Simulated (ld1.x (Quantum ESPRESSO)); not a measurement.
**Pseudopotential generation for Ni: PAW, PBE**

Aim: build the potential from the settings below, then test how well it stands in for the atom: other configurations, scattering, ghost states and the plane-wave cutoff that it needs.

Method: ld1.x (Quantum ESPRESSO) 7.5, PBE, scalar-relativistic.

## Step 1: The atom and the settings

The settings as typed:

* element: nickel (Ni, Z = 28)
* type: PAW
* frozen core: [Ne]
* valence charge: 18
* reference configuration: 3s2 3p6 3d8 4s2 4p0
* partial waves: 3s (bound): rcut 1.10, rcutus 1.25 bohr; 4s (bound): rcut 1.10, rcutus 1.25 bohr; 3p (bound): rcut 1.45, rcutus 1.70 bohr; 4p (bound, empty): rcut 1.45, rcutus 1.70 bohr; 3d (bound): rcut 0.65, rcutus 0.90 bohr; 3d channel at -0.05 Ry: rcut 0.65, rcutus 0.90 bohr
* local potential: all-electron potential smoothed inside 0.70 bohr (lloc = -1)
* core correction: not asked for
* augmentation charge: BESSEL, radius 0.60 bohr

## Step 2: Generating the potential

The input, Ni.in:

```
 &input
   title='Ni', zed=28., rel=1, dft='PBE', iswitch=3,
   config='[Ar] 3d8 4s2 4p0',
   nld=3, rlderiv=1.85, eminld=-10.0, emaxld=5.0, deld=0.04
 /
 &inputp
   pseudotype=3, lpaw=.true., tm=.true., lloc=-1, rcloc=0.70,
   nlcc=.false.,
   which_augfun='BESSEL', rmatch_augfun=0.60,
   file_pseudopw='Ni.UPF', file_wfcaegen='ae.wfc', file_wfcncgen='nc.wfc', file_beta='beta', file_chi='chi', file_wfcusgen='us.wfc'
 /
6
3S  1  0   2.00   0.00  1.10  1.25  0.0
4S  2  0   2.00   0.00  1.10  1.25  0.0
3P  2  1   6.00   0.00  1.45  1.70  0.0
4P  3  1   0.00   0.00  1.45  1.70  0.0
3D  3  2   8.00   0.00  0.65  0.90  0.0
3D  3  2   0.00  -0.05  0.65  0.90  0.0
 &test
   configts(1)='3s2 3p6 3d8 4s2 4p0'
 /
```

Command:

```sh
ld1.x < Ni.in > Ni.out
```

What the program wrote to Ni.out (without the banner and most projector matrices):

```text
     Program LD1 v.7.5
     --------------------------- All-electron run ----------------------------

     Ni
     scalar relativistic calculation

     atomic number is 28.00
     dft =PBE   lsd =0 sic =0 latt =0  beta=0.20 tr2=1.0E-14
     Exchange-correlation= PBE
                           (   1   4   3   4   0   0   0)
     mesh =1195 r(mesh) =  98.77016 a.u. xmin = -7.00 dx = 0.01250
     1 Ry =  13.60569312 eV, c = 137.03599908

     n l     nl                  e(Ry)          e(Ha)          e(eV)
     1 0     1S 1( 2.00)      -603.5861      -301.7930     -8212.2067
     2 0     2S 1( 2.00)       -72.1633       -36.0817      -981.8319
     2 1     2P 1( 6.00)       -62.0831       -31.0415      -844.6830
     3 0     3S 1( 2.00)        -8.1627        -4.0813      -111.0590
     3 1     3P 1( 6.00)        -5.2469        -2.6235       -71.3877
     3 2     3D 1( 8.00)        -0.6522        -0.3261        -8.8739
     4 0     4S 1( 2.00)        -0.4147        -0.2074        -5.6426
     4 1     4P 1( 0.00)        -0.0900        -0.0450        -1.2251

     final scf error:  5.8E-15 reached in  36 iterations

     Etot =   -3041.077413 Ry,   -1520.538706 Ha,  -41375.966038 eV

     Ekin =    3083.311555 Ry,    1541.655777 Ha,   41950.590818 eV
     Encl =   -7298.922555 Ry,   -3649.461277 Ha,  -99306.900411 eV
     Eh   =    1300.991314 Ry,     650.495657 Ha,   17700.888570 eV
     Exc  =    -126.457726 Ry,     -63.228863 Ha,   -1720.545015 eV

     normalization and overlap integrals

     s(1S/1S) =  1.000000  <r> =   0.0541  <r2> =    0.0039  r(max) =   0.0353
     s(2S/2S) =  1.000000  <r> =   0.2449  <r2> =    0.0708  r(max) =   0.2055
     s(2P/2P) =  1.000000  <r> =   0.2153  <r2> =    0.0569  r(max) =   0.1641
     s(3S/3S) =  1.000000  <r> =   0.7400  <r2> =    0.6327  r(max) =   0.6410
     s(3P/3P) =  1.000000  <r> =   0.7785  <r2> =    0.7159  r(max) =   0.6491
     s(3D/3D) =  1.000000  <r> =   1.0109  <r2> =    1.3884  r(max) =   0.6331
     s(4S/4S) =  1.000000  <r> =   2.8073  <r2> =    9.2343  r(max) =   2.2374
     s(4P/4P) =  1.000000  <r> =   4.3854  <r2> =   23.4935  r(max) =   3.1750

     ------------------------ End of All-electron run ------------------------

     --------------------- Generating PAW atomic setup --------------------

      Generating local potential from pseudized AE potential:
      Matching radius rcloc =   0.7000

      Local pseudo, rcloc= 0.700 Estimated cut-off energy=    50.23 Ry

      Computing core charge for PAW:

       r > 0.35 : true rho core
       r < 0.35 : rho core = a sin(br)/r    a=  64.69  b=   7.53

      Integrated core pseudo-charge :   4.09
      Wfc-us  3S rcutus= 1.243  Estimated cut-off energy=    35.12 Ry
      Wfc-us  4S rcutus= 1.243  Estimated cut-off energy=    71.77 Ry
      Wfc-us  3P rcutus= 1.721  Estimated cut-off energy=    29.74 Ry
      Wfc-us  4P rcutus= 1.721  Estimated cut-off energy=    22.85 Ry
      Wfc-us  3D rcutus= 0.898  Estimated cut-off energy=   140.47 Ry
      Wfc-us  3D rcutus= 0.898  Estimated cut-off energy=   142.60 Ry

     Required augmentation: BESSEL   radius:    0.600000
     Suggested rho cutoff for augmentation: 273.80 Ry

     Estimated PAW energy = -428.645406 Ryd

     The PAW screened D coefficients
    17.75089     9.00537     0.00000     0.00000     0.00000     0.00000
     9.00537     3.93797     0.00000     0.00000     0.00000     0.00000
     0.00000     0.00000    -3.73521    -0.35184     0.00000     0.00000
     0.00000     0.00000    -0.35184     0.05199     0.00000     0.00000
     0.00000     0.00000     0.00000     0.00000    -1.32261    -0.90710
     0.00000     0.00000     0.00000     0.00000    -0.90710    -0.62066

     The PAW descreened D coefficients (US)
     6.31400    -2.39773     0.00000     0.00000     0.00000     0.00000
    -2.39773    -2.10854     0.00000     0.00000     0.00000     0.00000
     0.00000     0.00000    43.18556     6.52666     0.00000     0.00000
     0.00000     0.00000     6.52666     0.58977     0.00000     0.00000
     0.00000     0.00000     0.00000     0.00000     7.52823     5.38655
     0.00000     0.00000     0.00000     0.00000     5.38655     3.85397

     ------------------- End of pseudopotential generation -------------------

     [... the all-electron block is printed once more ...]


     Computing logarithmic derivative in   1.84331
     Computing logarithmic derivative in   1.84331
     Computing the partial wave expansion
     R is outside the sphere for l=    0 j= 0.00
     R is outside the sphere for l=    0 j= 0.00
     R is outside the sphere for l=    1 j= 0.00
     R is outside the sphere for l=    1 j= 0.00
     R is outside the sphere for l=    2 j= 0.00
     R is outside the sphere for l=    2 j= 0.00

     ---------------------- Testing the pseudopotential ----------------------

     Ni
     scalar relativistic calculation

     atomic number is 28.00   valence charge is 18.00
     dft = SLA  PW   PBX  PBC   lsd =0 sic =0 latt =0  beta=0.20 tr2=1.0E-14
     mesh =1195 r(mesh) =  98.77016 xmin = -7.00 dx = 0.01250

     n l     nl             e AE (Ry)        e PS (Ry)    De AE-PS (Ry)
     1 0     3S   1( 2.00)       -8.16269       -8.16265       -0.00004
     2 1     3P   1( 6.00)       -5.24690       -5.24685       -0.00005
     3 2     3D   1( 8.00)       -0.65222       -0.65219       -0.00003
     2 0     4S   1( 2.00)       -0.41473       -0.41472       -0.00001
     3 1     4P   1( 0.00)       -0.09004       -0.09004       -0.00000

     eps = 9.0E-15  iter =  8

     Etot =   -3041.077413 Ry,   -1520.538706 Ha,  -41375.966038 eV
     Etotps =  -428.645309 Ry,    -214.322654 Ha,   -5832.016531 eV

     Ekin =     380.269296 Ry,     190.134648 Ha,    5173.827339 eV
     Encl =    -978.864109 Ry,    -489.432054 Ha,  -13318.124672 eV
     Ehrt =     296.407354 Ry,     148.203677 Ha,    4032.827502 eV
     Ecxc =    -126.457850 Ry,     -63.228925 Ha,   -1720.546701 eV

     ---------------------- End of pseudopotential test ----------------------
```

Wall time 2.5 s (1 thread of Neoverse-V2, shared host). This counts the later configuration tests of the new file too.

Partial waves on a coarse radial grid (AE all-electron, PS pseudo):

```
r (bohr)   3d AE   3d PS
   0.085  0.0651  0.0090
   0.170  0.2734  0.0666
   0.255  0.5170  0.1979
   0.340  0.7212  0.3924
   0.425  0.8634  0.6096
   0.510  0.9458  0.7981
   0.595  0.9792  0.9199
   0.680  0.9771  0.9652
   0.765  0.9516  0.9525
   0.850  0.9117  0.9119
   0.935  0.8639  0.8639
   1.020  0.8124  0.8124
   1.105  0.7601  0.7601
   1.190  0.7086  0.7086
   1.275  0.6591  0.6591
   1.360  0.6120  0.6120
   1.445  0.5678  0.5678
   1.530  0.5264  0.5264
   1.615  0.4879  0.4879
   1.700  0.4522  0.4522
   1.785  0.4192  0.4192
   1.870  0.3886  0.3886
   1.955  0.3603  0.3603
   2.040  0.3342  0.3342
   2.125  0.3101  0.3101
   2.210  0.2878  0.2878
```

## Step 3: Transferability test

The input, Ni.test.in:

```
 &input
   title='Ni', zed=28., rel=1, dft='PBE', iswitch=2,
   config='[Ar] 3d8 4s2 4p0'
 /
 &test
   file_pseudo='Ni.UPF', nconf=8,
   configts(1)='3s2 3p6 3d8 4s2 4p0',
   configts(2)='3s2 3p6 3d8 4s1 4p0',
   configts(3)='3s2 3p6 3d8 4s0 4p0',
   configts(4)='3s2 3p6 3d7 4s0 4p0',
   configts(5)='3s2 3p6 3d8 4s0 4p2',
   configts(6)='3s2 3p6 3d9 4s1 4p0',
   configts(7)='3s2 3p6 3d7 4s2 4p0',
   configts(8)='3s2 3p6 3d8 4s1.5 4p0'
 /
```

Command:

```sh
ld1.x < Ni.test.in > Ni.test.out
```

Ni.test.out, the pseudopotential blocks:

```text
     ---------------------- Testing the pseudopotential ----------------------

     Ni
     scalar relativistic calculation

     atomic number is 28.00   valence charge is 18.00
     dft =SLA  PW   PBX  PBC   lsd =0 sic =0 latt =0  beta=0.20 tr2=1.0E-14
     mesh =1195 r(mesh) =  98.77016 xmin = -7.00 dx = 0.01250

     n l     nl             e AE (Ry)        e PS (Ry)    De AE-PS (Ry)
     1 0     3S   1( 2.00)       -8.16269       -8.16265       -0.00004
     2 1     3P   1( 6.00)       -5.24690       -5.24685       -0.00005
     3 2     3D   1( 8.00)       -0.65222       -0.65219       -0.00003
     2 0     4S   1( 2.00)       -0.41473       -0.41472       -0.00001
     3 1     4P   1( 0.00)       -0.09004       -0.09004       -0.00000

     eps = 9.0E-15  iter =  8

     Etot =   -3041.077413 Ry,   -1520.538706 Ha,  -41375.966038 eV
     Etotps =  -428.645309 Ry,    -214.322654 Ha,   -5832.016531 eV

     Ekin =     380.269296 Ry,     190.134648 Ha,    5173.827339 eV
     Encl =    -978.864109 Ry,    -489.432054 Ha,  -13318.124672 eV
     Ehrt =     296.407354 Ry,     148.203677 Ha,    4032.827502 eV
     Ecxc =    -126.457850 Ry,     -63.228925 Ha,   -1720.546701 eV

     ---------------------- End of pseudopotential test ----------------------

     ---------------------- Testing the pseudopotential ----------------------

     Ni
     [...]
     n l     nl             e AE (Ry)        e PS (Ry)    De AE-PS (Ry)
     1 0     3S   1( 2.00)       -8.83216       -8.83188       -0.00028
     2 1     3P   1( 6.00)       -5.91742       -5.91792        0.00051
     3 2     3D   1( 8.00)       -1.31740       -1.31740       -0.00000
     2 0     4S   1( 1.00)       -0.96899       -0.96887       -0.00012
     3 1     4P   1( 0.00)       -0.55731       -0.55737        0.00007

     eps = 1.9E-15  iter = 11

     Etot =   -3040.392221 Ry,   -1520.196111 Ha,  -41366.643535 eV
     Etotps =  -427.960086 Ry,    -213.980043 Ha,   -5822.693599 eV
     dEtot_ae =       0.685191 Ry
     dEtot_ps =       0.685223 Ry,   Delta E=      -0.000032 Ry

     [...]
     ---------------------- End of pseudopotential test ----------------------

     ---------------------- Testing the pseudopotential ----------------------

     Ni
     [...]
     n l     nl             e AE (Ry)        e PS (Ry)    De AE-PS (Ry)
     1 0     3S   1( 2.00)       -9.60968       -9.60925       -0.00043
     2 1     3P   1( 6.00)       -6.69549       -6.69678        0.00129
     3 2     3D   1( 8.00)       -2.08483       -2.08494        0.00011
     2 0     4S   1( 0.00)       -1.59120       -1.59089       -0.00030
     3 1     4P   1( 0.00)       -1.10409       -1.10437        0.00028

     eps = 6.2E-15  iter = 12

     Etot =   -3039.116953 Ry,   -1519.558476 Ha,  -41349.292622 eV
     Etotps =  -426.684871 Ry,    -213.342436 Ha,   -5805.343422 eV
     dEtot_ae =       1.960460 Ry
     dEtot_ps =       1.960437 Ry,   Delta E=       0.000023 Ry

     [...]
     ---------------------- End of pseudopotential test ----------------------

     ---------------------- Testing the pseudopotential ----------------------

     Ni
     [...]
     n l     nl             e AE (Ry)        e PS (Ry)    De AE-PS (Ry)
     1 0     3S   1( 2.00)      -11.06764      -11.06920        0.00156
     2 1     3P   1( 6.00)       -8.13681       -8.13923        0.00242
     3 2     3D   1( 7.00)       -3.45909       -3.46044        0.00135
     2 0     4S   1( 0.00)       -2.46040       -2.46104        0.00064
     3 1     4P   1( 0.00)       -1.87049       -1.87255        0.00205

     eps = 5.8E-15  iter = 18

     Etot =   -3036.363194 Ry,   -1518.181597 Ha,  -41311.825830 eV
     Etotps =  -423.930332 Ry,    -211.965166 Ha,   -5767.866000 eV
     dEtot_ae =       4.714218 Ry
     dEtot_ps =       4.714977 Ry,   Delta E=      -0.000759 Ry

     [...]
     ---------------------- End of pseudopotential test ----------------------

     ---------------------- Testing the pseudopotential ----------------------

     Ni
     [...]
     n l     nl             e AE (Ry)        e PS (Ry)    De AE-PS (Ry)
     1 0     3S   1( 2.00)       -8.43277       -8.43141       -0.00136
     2 1     3P   1( 6.00)       -5.51766       -5.51956        0.00190
     3 2     3D   1( 8.00)       -0.91464       -0.91439       -0.00025
     2 0     4S   1( 0.00)       -0.57727       -0.57673       -0.00054
     3 1     4P   1( 2.00)       -0.20709       -0.20710        0.00000

     eps = 2.3E-15  iter = 14

     Etot =   -3040.379002 Ry,   -1520.189501 Ha,  -41366.463673 eV
     Etotps =  -427.947282 Ry,    -213.973641 Ha,   -5822.519388 eV
     dEtot_ae =       0.698411 Ry
     dEtot_ps =       0.698027 Ry,   Delta E=       0.000384 Ry

     [...]
     ---------------------- End of pseudopotential test ----------------------

     ---------------------- Testing the pseudopotential ----------------------

     Ni
     [...]
     n l     nl             e AE (Ry)        e PS (Ry)    De AE-PS (Ry)
     1 0     3S   1( 2.00)       -7.79144       -7.79107       -0.00037
     2 1     3P   1( 6.00)       -4.88542       -4.88636        0.00094
     3 2     3D   1( 9.00)       -0.34135       -0.34148        0.00013
     2 0     4S   1( 1.00)       -0.33017       -0.33012       -0.00005
     3 1     4P   1( 0.00)       -0.05529       -0.05541        0.00012

     eps = 8.9E-15  iter = 12

     Etot =   -3041.194656 Ry,   -1520.597328 Ha,  -41377.561212 eV
     Etotps =  -428.762598 Ry,    -214.381299 Ha,   -5833.612325 eV
     dEtot_ae =      -0.117243 Ry
     dEtot_ps =      -0.117289 Ry,   Delta E=       0.000046 Ry

     [...]
     ---------------------- End of pseudopotential test ----------------------

     ---------------------- Testing the pseudopotential ----------------------

     Ni
     [...]
     n l     nl             e AE (Ry)        e PS (Ry)    De AE-PS (Ry)
     1 0     3S   1( 2.00)       -9.34722       -9.34766        0.00044
     2 1     3P   1( 6.00)       -6.41800       -6.41779       -0.00021
     3 2     3D   1( 7.00)       -1.76401       -1.76394       -0.00007
     2 0     4S   1( 2.00)       -1.10187       -1.10195        0.00009
     3 1     4P   1( 0.00)       -0.64399       -0.64404        0.00005

     eps = 6.5E-15  iter = 14

     Etot =   -3039.892641 Ry,   -1519.946321 Ha,  -41359.846405 eV
     Etotps =  -427.460541 Ry,    -213.730270 Ha,   -5815.896938 eV
     dEtot_ae =       1.184771 Ry
     dEtot_ps =       1.184768 Ry,   Delta E=       0.000003 Ry

     [...]
     ---------------------- End of pseudopotential test ----------------------

     ---------------------- Testing the pseudopotential ----------------------

     Ni
     [...]
     n l     nl             e AE (Ry)        e PS (Ry)    De AE-PS (Ry)
     1 0     3S   1( 2.00)       -8.48230       -8.48216       -0.00015
     2 1     3P   1( 6.00)       -5.56705       -5.56725        0.00020
     3 2     3D   1( 8.00)       -0.97032       -0.97030       -0.00001
     2 0     4S   1( 1.50)       -0.68198       -0.68194       -0.00005
     3 1     4P   1( 0.00)       -0.31049       -0.31051        0.00002

     eps = 9.5E-15  iter =  9

     Etot =   -3040.804182 Ry,   -1520.402091 Ha,  -41372.248545 eV
     Etotps =  -428.372058 Ry,    -214.186029 Ha,   -5828.298760 eV
     dEtot_ae =       0.273231 Ry
     dEtot_ps =       0.273251 Ry,   Delta E=      -0.000020 Ry

     [...]
     ---------------------- End of pseudopotential test ----------------------
```

Energies count from the reference configuration 3s2 3p6 3d8 4s2 4p0; the error is all-electron less pseudo. The frozen-core shift comes from a second all-electron run, not shown, with the core orbitals held at their reference shape; it is that run's ΔE less the relaxed one.

| valence configuration | charge | ΔE all-electron (eV) | error AE − PS (meV) | frozen-core shift (meV) |
| --- | --- | --- | --- | --- |
| 3s2 3p6 3d8 4s1 4p0 | +1 | 9.322 | -0.4 | +1.1 |
| 3s2 3p6 3d8 4s0 4p0 | +2 | 26.673 | +0.3 | +2.9 |
| 3s2 3p6 3d7 4s0 4p0 | +3 | 64.140 | -10 | -0.5 |
| 3s2 3p6 3d8 4s0 4p2 | 0 | 9.502 | +5.2 | +1.1 |
| 3s2 3p6 3d9 4s1 4p0 | 0 | -1.595 | +0.6 | +3.4 |
| 3s2 3p6 3d7 4s2 4p0 | +1 | 16.120 | 0.0 | -3.5 |
| 3s2 3p6 3d8 4s1.5 4p0 | +0.5 | 3.717 | -0.3 | +0.5 |

## Step 4: Scattering by logarithmic derivatives

Taken from the files of the generation run. The phase is arctan(r·u′/u) with u = r·R, unwrapped, with energies in Ry. A pole is an energy at which the radial function vanishes at the test radius. The pseudo phase is shifted by a multiple of π to meet the all-electron one at the reference energy. Levels narrower than the energy grid can be missing from the poles. Left out: s, where the overlap operator is not positive , so their phases aren't trusted. The last column is the largest difference on the grid between −1 and +1 Ry.

```tsv
channel	radius (bohr)	reference (Ry)	poles AE	poles PS	window around the reference with phases within 0.05 rad (Ry)	largest difference near zero (rad)
p	1.84	-0.09	-5.11	-5.11	the whole range	0.003
d	1.84	-0.65	-0.21	-0.21	the whole range	0.000
```

Phases (rad) along the scan:

```
E (Ry)    p AE    p PS    d AE    d PS
-10.00   1.387   1.386   1.402   1.402
 -9.52   1.381   1.380   1.398   1.398
 -9.04   1.374   1.374   1.393   1.393
 -8.56   1.367   1.366   1.389   1.389
 -8.08   1.358   1.357   1.383   1.383
 -7.60   1.347   1.346   1.378   1.378
 -7.12   1.333   1.332   1.371   1.371
 -6.64   1.313   1.312   1.364   1.364
 -6.16   1.276   1.275   1.357   1.357
 -5.68   1.153   1.151   1.348   1.348
 -5.20  -1.446  -1.446   1.337   1.337
 -4.72  -1.723  -1.724   1.326   1.326
 -4.24  -1.777  -1.778   1.312   1.312
 -3.76  -1.808  -1.809   1.295   1.295
 -3.28  -1.835  -1.836   1.273   1.273
 -2.80  -1.861  -1.862   1.244   1.244
 -2.32  -1.891  -1.892   1.201   1.201
 -1.84  -1.926  -1.927   1.126   1.126
 -1.36  -1.970  -1.970   0.945   0.945
 -0.88  -2.026  -2.027  -0.047  -0.048
 -0.40  -2.105  -2.105  -1.439  -1.439
  0.08  -2.220  -2.220  -1.681  -1.681
  0.56  -2.400  -2.401  -1.786  -1.786
  1.04  -2.697  -2.703  -1.863  -1.863
  1.52  -3.153  -3.174  -1.940  -1.941
  2.00  -3.654  -3.687  -2.034  -2.035
  2.48  -4.015  -4.051  -2.165  -2.166
  2.96  -4.236  -4.269  -2.371  -2.374
  3.44  -4.373  -4.405  -2.724  -2.731
  3.92  -4.464  -4.497  -3.260  -3.271
  4.40  -4.529  -4.563  -3.779  -3.789
  4.88  -4.577  -4.614  -4.108  -4.114
```

## Step 5: Cutoff and ghost test in a Bessel basis

This step uses the generator's waves and projectors in a separate script. Basis: spherical Bessel functions vanishing at 20 bohr, q² up to the cutoff; potential fixed at the reference.

No cutoffs are read. The overlap operator is not positive in s (lowest eigenvalue -0.004), so the test is not defined there. The ghost test is not conclusive.

## Step 6: Summary of results

| quantity | value |
| --- | --- |
| cutoffs | not determined |
| bound ghosts | not determined |
| largest test error (AE − PS) | -10 meV, for 3s2 3p6 3d7 4s0 4p0 |
| largest phase difference near zero energy, channels read | 0.003 rad |
| lowest eigenvalue of the overlap (Bessel basis) | -0.004 (s) |

**Reading.** The overlap operator is not positive definite in s, so a plane-wave run would break down once the basis is large enough. By total energies transferability is good: the largest error is 10 meV on 64.1 eV, for 3s2 3p6 3d7 4s0 4p0. Freezing the core alone would shift it much less, so the error comes from the pseudisation. No cutoffs are read. Ghosts could not be judged. Near zero energy the phases of the channels with partial waves that could be evaluated agree within 0.003 rad. All of this concerns the isolated atom, not yet a solid.
